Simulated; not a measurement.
# SF (Monosulfur monofluoride): UCCSDT/STO-3G

What is the electronic atomisation energy of SF (Monosulfur monofluoride) at UCCSDT/STO-3G? 

The calculation is run with an electronic-structure code.

34 further runs of the same task are left out: 6 that didn't finish, 28 set aside as unsound or not needed.

## Step 1: Starting point

SF: 2 atoms, total charge 0, spin state doublet. As SMILES, `F[S]`. The coordinates come from a PBE0-D4/def2-TZVP relaxation.

Bond lengths: F1–S2 1.594 Å.

## Step 2: A single-point energy at UCCSDT/STO-3G

File input.yaml:

```yaml
crystal:
  periodic: [false, false, false]
  atoms:
    - {symbol: F, position_ang: [-0.000000, -0.000000, 0.016120]}
    - {symbol: S, position_ang: [0.000000, 0.000000, 1.610410]}
basis:
  gaussian: {orbitals: STO-3G}
total_charge: 0
magnetization: {spin_polarized: true, initial_magnetization: 1}
correlation: {method: ccsdt, frozen_orbitals: {F: 1, S: 5}}
accuracy: high
scf: {omitted_lower_state_checks: [cluster_reference, increment]}
```

The run is started by

```
$ dft run input.yaml --threads 1 --pin off --max-ram 3480MiB --events-out events.jsonl --progress --plain --runs-dir runs
```

Standard output:

```text
Warning: RAYON_NUM_THREADS=1 ignored (pool sized by the plan → 1); use --threads N
Functional definition: HF
  name "HF"
  exchange = exact_x
  correlation = 0
these checks for a lower state are left out or cut short: cluster_reference, increment
224 factors; integrals over basis functions are off by at most 2.9e-8 eV
mean field evaluation 1: about -13364.3293 eV, gradient 5.5e0 eV
mean field evaluation 2: about -13364.3907 eV, gradient 5.5e0 eV
mean field evaluation 4: about -13364.7595 eV, gradient 1.1e0 eV
mean field evaluation 8: about -13364.8043 eV, gradient 6.6e-3 eV
mean field evaluation 16: about -13364.8043 eV, gradient 9.9e-4 eV
mean field -13364.80433836 eV, -491.1475004449 hartree, gradient 9.5e-8 eV, S^2 0.753894; 2 other end points of the search recorded, 0 dependent functions left out
6 core orbitals not correlated: weight in the atoms' cores, before any rotation towards them, 1.000 or more for the frozen orbitals, at most 0.000 for the correlated occupied ones
reference -13364.80433836 eV, -491.1475004449 hartree; 7, 6 occupied and 1, 2 virtual orbitals, 224 factors
second order -0.84935502 eV of doubles, -0.00000000 eV of singles
cycle   1  -1.03781674 eV  change   -1.9e-1 eV  update   6.0e-2
cycle   2  -1.19881181 eV  change   -1.6e-1 eV  update   2.9e-2
cycle   3  -1.25582244 eV  change   -5.7e-2 eV  update   1.7e-2
cycle   4  -1.27484197 eV  change   -1.9e-2 eV  update   8.4e-3
cycle   5  -1.27865192 eV  change   -3.8e-3 eV  update   1.8e-3
cycle   6  -1.27585483 eV  change    2.8e-3 eV  update   5.8e-4
cycle   7  -1.27615315 eV  change   -3.0e-4 eV  update   1.8e-4
cycle   8  -1.27637764 eV  change   -2.2e-4 eV  update   8.3e-5
cycle   9  -1.27624506 eV  change    1.3e-4 eV  update   3.1e-5
cycle  10  -1.27630416 eV  change   -5.9e-5 eV  update   1.2e-5
cycle  11  -1.27629582 eV  change    8.3e-6 eV  update   3.8e-6
cycle  12  -1.27629545 eV  change    3.7e-7 eV  update   1.1e-6
cycle  13  -1.27629496 eV  change    4.9e-7 eV  update   3.2e-7
cycle  14  -1.27629550 eV  change   -5.4e-7 eV  update   1.5e-7
cycle  15  -1.27629550 eV  change   2.5e-10 eV  update   4.1e-8
cycle  16  -1.27629542 eV  change    7.7e-8 eV  update   2.8e-8
cycle  17  -1.27629545 eV  change   -2.2e-8 eV  update   1.7e-8
cycle  18  -1.27629531 eV  change    1.4e-7 eV  update   2.8e-8
cycle  19  -1.27629525 eV  change    5.7e-8 eV  update   1.4e-8
cycle  20  -1.27629523 eV  change    2.2e-8 eV  update   5.1e-9
cycle  21  -1.27629523 eV  change  -9.2e-10 eV  update   1.5e-9
cycle  22  -1.27629523 eV  change   -2.6e-9 eV  update  8.6e-10
cycle  23  -1.27629523 eV  change   3.7e-10 eV  update  3.2e-10
Total energy: -13366.08063359 eV, -491.1944034296 hartree
Checks for a lower state left out: cluster_reference, increment
```

It took 0.3 s on 1 thread of Arm Neoverse V1, shared host.

## Step 3: The F atom, same level

File input.yaml:

```yaml
crystal:
  periodic: [false, false, false]
  atoms:
    - {symbol: F, position_ang: [0.000000, 0.000000, 0.000000]}
basis:
  gaussian: {orbitals: STO-3G}
magnetization: {spin_polarized: true, initial_magnetization: 1}
correlation: {method: ccsdt, frozen_orbitals: {F: 1}}
accuracy: high
scf: {omitted_lower_state_checks: [cluster_reference, increment]}
```

Run the same way, it converges to -97.98651 Eh (log not shown).

## Step 4: The S atom, same level

File job.yaml:

```yaml
crystal:
  periodic: [false, false, false]
  atoms:
    - symbol: S
      position_ang: [0.000000, 0.000000, 0.000000]
basis:
  gaussian:
    orbitals: STO-3G
total_charge: 0
magnetization:
  spin_polarized: true
  initial_magnetization: 2
correlation:
  method: ccsdt
  frozen_orbitals: {S: 5}
accuracy: high
scf:
  omitted_lower_state_checks: [cluster_reference, increment]
```

Run the same way, it converges to -393.13022 Eh (log not shown).

## Step 5: What came out

Level: UCCSDT/STO-3G, 6 core orbitals frozen.

| quantity | value |
| --- | --- |
| molecule: total energy | -491.19440 Eh |
| molecule: correlation energy (6 core orbitals frozen) | -46.9 mEh |
| molecule: ⟨S²⟩ of the reference determinant | 0.754 |
| molecule: T1 diagnostic | 0.023 |
| F atom: total energy | -97.98651 Eh |
| F atom: correlation energy (1 core orbital frozen) | 0.0 mEh |
| F atom: ⟨S²⟩ of the reference determinant | 0.750 |
| F atom: T1 diagnostic | 0.000 |
| S atom: total energy | -393.13022 Eh |
| S atom: correlation energy (5 core orbitals frozen) | 0.0 mEh |
| S atom: ⟨S²⟩ of the reference determinant | 2.000 |
| S atom: T1 diagnostic | 0.000 |
| electronic atomisation energy | 2.114 eV |

Taking the molecule apart into free atoms costs 2.11 eV (49 kcal/mol), before zero-point energy and without spin-orbit coupling. In a minimal basis such a difference can be off by several eV, whatever the method.
